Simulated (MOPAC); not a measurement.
# PM6 run of C2H5AlCl2O (SMILES CC[O][Al]([Cl])[Cl]), part 2 of 2

MOPAC 23.2.5. Earlier steps stand in the parts before.

**3. The doublet cation: the energy at PM6**

File run.mop:

```
PM6 UHF 1SCF DOUBLET DISP CHARGE=1 AUX(PRECISION=6) T=10M THREADS=1
PM6 energy

C     -0.157999 +1    -1.201158 +1     0.296206 +1
C      0.932860 +1    -0.146553 +1     0.206799 +1
O      0.414917 +1     1.192776 +1     0.417921 +1
Al    -0.640475 +1     1.746521 +1    -0.808337 +1
Cl    -0.883857 +1     0.706803 +1    -2.590293 +1
Cl    -1.649827 +1     3.519527 +1    -0.500602 +1
H      0.264288 +1    -2.181978 +1     0.553001 +1
H     -0.706632 +1    -1.340638 +1    -0.644464 +1
H     -0.887242 +1    -0.958284 +1     1.081384 +1
H      1.643677 +1    -0.223445 +1     1.057271 +1
H      1.503878 +1    -0.207811 +1    -0.738276 +1
```

The run is started by

```console
$ mopac run.mop
```

run.out:

```text
MOPAC v23.2.5
PM6 CALCULATION RESULTS

 *  PM6        - The PM6 Hamiltonian to be used
 *  DOUBLET    - SPIN STATE DEFINED AS A DOUBLET
 *  UHF        - UNRESTRICTED HARTREE-FOCK CALCULATION
 *
 *
 *
 *                 CHARGE ON SYSTEM = +1
 *
 *
 *
 *  1SCF       - DO 1 SCF AND THEN STOP
 *  THREADS=1  - MULTI-THREADING NOT USED
 *  AUX        - OUTPUT AUXILIARY INFORMATION
 *  DISP       - PRINT DISPERSION AND HYDROGEN BOND ENERGIES
PM6 UHF 1SCF DOUBLET DISP CHARGE=1 AUX(PRECISION=6) T=10M THREADS=1
 PM6 energy

   ATOM   CHEMICAL          X               Y               Z
  NUMBER   SYMBOL      (ANGSTROMS)     (ANGSTROMS)     (ANGSTROMS)

     1       C         -0.15799900  *  -1.20115800  *   0.29620600  *
     2       C          0.93286000  *  -0.14655300  *   0.20679900  *
     3       O          0.41491700  *   1.19277600  *   0.41792100  *
     4      Al         -0.64047500  *   1.74652100  *  -0.80833700  *
     5      Cl         -0.88385700  *   0.70680300  *  -2.59029300  *
     6      Cl         -1.64982700  *   3.51952700  *  -0.50060200  *
     7       H          0.26428800  *  -2.18197800  *   0.55300100  *
     8       H         -0.70663200  *  -1.34063800  *  -0.64446400  *
     9       H         -0.88724200  *  -0.95828400  *   1.08138400  *
    10       H          1.64367700  *  -0.22344500  *   1.05727100  *
    11       H          1.50387800  *  -0.20781100  *  -0.73827600  *

          CARTESIAN COORDINATES

    NO.       ATOM           X           Y           Z

     1         C         -0.1580     -1.2012      0.2962
     2         C          0.9329     -0.1466      0.2068
     3         O          0.4149      1.1928      0.4179
     4        Al         -0.6405      1.7465     -0.8083
     5        Cl         -0.8839      0.7068     -2.5903
     6        Cl         -1.6498      3.5195     -0.5006
     7         H          0.2643     -2.1820      0.5530
     8         H         -0.7066     -1.3406     -0.6445
     9         H         -0.8872     -0.9583      1.0814
    10         H          1.6437     -0.2234      1.0573
    11         H          1.5039     -0.2078     -0.7383

           Empirical Formula: C2 H5 O Al Cl2  =    11 atoms

      MOLECULAR POINT GROUP   :   C1

 DOUBLET STATE CALCULATION

          UHF CALCULATION, NO. OF ALPHA ELECTRONS =   18
                           NO. OF BETA  ELECTRONS =   17

 -------------------------------------------------------------------------------
 PM6 UHF 1SCF DOUBLET DISP CHARGE=1 AUX(PRECISION=6) T=10M THREADS=1
 PM6 energy

     1SCF WAS SPECIFIED, SO BFGS WAS NOT USED
     SCF FIELD WAS ACHIEVED

                              PM6 CALCULATION

          FINAL HEAT OF FORMATION =         66.24010 KCAL/MOL =     277.14859 KJ/MOL

          TOTAL ENERGY            =     -26737.21215 KCAL/MOL = ELECTRONIC ENERGY + CORE-CORE REPULSION
          ENERGY OF ATOMS         =      26803.45225 KCAL/MOL
                              SUM =         66.24010 KCAL/MOL
          DISPERSION ENERGY       =          0.00000 KCAL/MOL
                              SUM =         66.24010 KCAL/MOL = FINAL HEAT OF FORMATION

          TOTAL ENERGY            =      -1159.43525 EV
          ELECTRONIC ENERGY       =      -3806.09165 EV
          CORE-CORE REPULSION     =       2646.65639 EV
          COSMO AREA              =        153.72 SQUARE ANGSTROMS
          COSMO VOLUME            =        150.63 CUBIC ANGSTROMS

          IONIZATION POTENTIAL    =         15.365151 EV
          ALPHA SOMO LUMO (EV)    =        -15.372 -5.620
          BETA  SOMO LUMO (EV)    =        -15.365 -9.849
          NO. OF ALPHA ELECTRONS  =         18
          NO. OF BETA  ELECTRONS  =         17
          MOLECULAR WEIGHT        =        142.9484         POINT GROUP:  C1

          MOLECULAR DIMENSIONS (Angstroms)

            Atom       Atom       Distance
            H     7   Cl     6     6.10582
           Cl     5    H    10     3.91312
            H     9    H    11     3.08073

          SCF CALCULATIONS        =          1

          WALL-CLOCK TIME         =      0.027 SECONDS
          COMPUTATION TIME        =      0.026 SECONDS

   ATOM   CHEMICAL          X               Y               Z
  NUMBER   SYMBOL      (ANGSTROMS)     (ANGSTROMS)     (ANGSTROMS)

     1       C         -0.15799900  *  -1.20115800  *   0.29620600  *
     2       C          0.93286000  *  -0.14655300  *   0.20679900  *
     3       O          0.41491700  *   1.19277600  *   0.41792100  *
     4      Al         -0.64047500  *   1.74652100  *  -0.80833700  *
     5      Cl         -0.88385700  *   0.70680300  *  -2.59029300  *
     6      Cl         -1.64982700  *   3.51952700  *  -0.50060200  *
     7       H          0.26428800  *  -2.18197800  *   0.55300100  *
     8       H         -0.70663200  *  -1.34063800  *  -0.64446400  *
     9       H         -0.88724200  *  -0.95828400  *   1.08138400  *
    10       H          1.64367700  *  -0.22344500  *   1.05727100  *
    11       H          1.50387800  *  -0.20781100  *  -0.73827600  *

                             CARTESIAN COORDINATES

   1    C       -0.157999000    -1.201158000     0.296206000
   2    C        0.932860000    -0.146553000     0.206799000
   3    O        0.414917000     1.192776000     0.417921000
   4   Al       -0.640475000     1.746521000    -0.808337000
   5   Cl       -0.883857000     0.706803000    -2.590293000
   6   Cl       -1.649827000     3.519527000    -0.500602000
   7    H        0.264288000    -2.181978000     0.553001000
   8    H       -0.706632000    -1.340638000    -0.644464000
   9    H       -0.887242000    -0.958284000     1.081384000
  10    H        1.643677000    -0.223445000     1.057271000
  11    H        1.503878000    -0.207811000    -0.738276000

           Empirical Formula: C2 H5 O Al Cl2  =    11 atoms

      MOLECULAR POINT GROUP   :   C1

          ALPHA EIGENVALUES
 -39.82218 -33.34158 -30.84379 -30.47534 -28.49753 -24.71259 -23.40973 -22.91858
 -20.56174 -19.62172 -19.07122 -18.85930 -18.00983 -17.97410 -16.10155 -15.98271
 -15.66590 -15.37235  -5.62017  -3.95263  -3.81030  -2.39468  -1.73164  -1.38181
  -1.10712  -0.52615   0.24790   0.35013   1.26681  79.83228  80.12500  80.89798
  82.38228  82.63077  84.85585  85.40848  85.61335  86.13371  86.14689  89.39120
  90.24178  90.58995  91.92500  92.04794

           BETA EIGENVALUES
 -36.51206 -32.59288 -30.83777 -30.38360 -28.00112 -23.63922 -22.44643 -20.95412
 -19.95767 -18.99168 -18.68085 -17.97114 -17.75135 -16.08384 -15.92754 -15.58729
 -15.36515  -9.84922  -5.02221  -3.77656  -3.51851  -2.26371  -1.67914  -1.17539
  -0.87130  -0.48729   0.27326   0.36955   1.27562  79.79369  80.01386  80.83408
  82.33159  82.54938  84.85802  85.42069  85.60945  86.14763  86.15722  89.33767
  90.11065  90.51346  91.89243  91.91889

              NET ATOMIC CHARGES AND DIPOLE CONTRIBUTIONS

  ATOM NO.   TYPE          CHARGE      No. of ELECS.   s-Pop       p-Pop       d-Pop
    1          C          -0.479117        4.4791     1.09309     3.38602
    2          C          -0.080346        4.0803     1.13182     2.94853
    3          O           0.023650        5.9764     1.87927     4.09708
    4         Al           0.900352        2.0996     0.81205     1.21927     0.06833
    5         Cl          -0.255501        7.2555     1.99024     5.26060     0.00467
    6         Cl          -0.189292        7.1893     1.98983     5.19510     0.00437
    7          H           0.230856        0.7691     0.76914
    8          H           0.204803        0.7952     0.79520
    9          H           0.199821        0.8002     0.80018
   10          H           0.205220        0.7948     0.79478
   11          H           0.239554        0.7604     0.76045
 DIPOLE           X         Y         Z       TOTAL
 POINT-CHG.     4.964    -5.225     4.577     8.537
 HYBRID        -0.126     0.409    -0.160     0.456
 SUM            4.839    -4.816     4.417     8.131

          ATOMIC ORBITAL ELECTRON POPULATIONS

     Atom    s        px        py        pz      x^2-y^2     xz        z^2       yz        xy
    1  C   1.09309   1.08253   1.07655   1.22695
    2  C   1.13182   1.00981   0.77022   1.16851
    3  O   1.87927   1.32941   1.32317   1.44450
    4 Al   0.81205   0.31571   0.45144   0.45212   0.01117   0.01496   0.01344   0.01585   0.01290
    5 Cl   1.99024   1.92500   1.80863   1.52697   0.00031   0.00068   0.00151   0.00199   0.00017
    6 Cl   1.98983   1.77117   1.49184   1.93209   0.00096   0.00021   0.00069   0.00066   0.00185
    7  H   0.76914
    8  H   0.79520
    9  H   0.80018
   10  H   0.79478
   11  H   0.76045

                    (SZ)    =    0.500000
                    (S**2)  =    0.766286

          ATOMIC ORBITAL SPIN POPULATIONS

    Atom   Total    s     px     py     pz   x^2-y^2  xz     z^2    yz     xy
         Atomic
    1  C  0.0927  0.008  0.028  0.050  0.007
    2  C -0.0466 -0.011  0.004 -0.059  0.019
    3  O  0.9098  0.018  0.457  0.166  0.269
    4 Al -0.0500 -0.015 -0.014 -0.006 -0.017  0.001 -0.000  0.001  0.000 -0.000
    5 Cl -0.0003  0.000  0.004  0.003 -0.007  0.000 -0.000 -0.000 -0.000 -0.000
    6 Cl  0.0182  0.000  0.008  0.006  0.004 -0.000 -0.000 -0.000 -0.000 -0.000
    7  H  0.0007  0.001
    8  H -0.0032 -0.003
    9  H -0.0020 -0.002
   10  H  0.0019  0.002
   11  H  0.0789  0.079

 *                    *
 * JOB ENDED NORMALLY *
 *                    *

 TOTAL JOB TIME:             0.04 SECONDS

 == MOPAC DONE ==
```

Run time: 0.06 s. Hardware: 1 thread of Arm Neoverse V1, shared host.

**4. What came out**

The summary covers parts 1 to 2.

At PM6:

| quantity | value |
| --- | --- |
| run 2, PM6: heat of formation | -175.6 kcal/mol |
| run 2, PM6: lowest harmonic wavenumber | 51 cm⁻¹ |
| run 2, PM6: highest harmonic wavenumber | 2788 cm⁻¹ |
| run 2, PM6: zero-point energy | 180.3 kJ/mol |
| doublet cation: total energy | -42.60846 Eh |
| doublet cation: HOMO energy (over α and β) | -15.37 eV |
| doublet cation: LUMO energy (over α and β) | -9.85 eV |
| doublet cation: heat of formation | 66.2 kcal/mol |
| doublet cation: ⟨S²⟩ | 0.766 |
| vertical ionisation energy (to the doublet cation) | 10.487 eV |

Removing an electron at fixed nuclei costs 10.49 eV (1012 kJ/mol). All 27 modes (run 2, PM6) are real, so the shape is a minimum at this level.
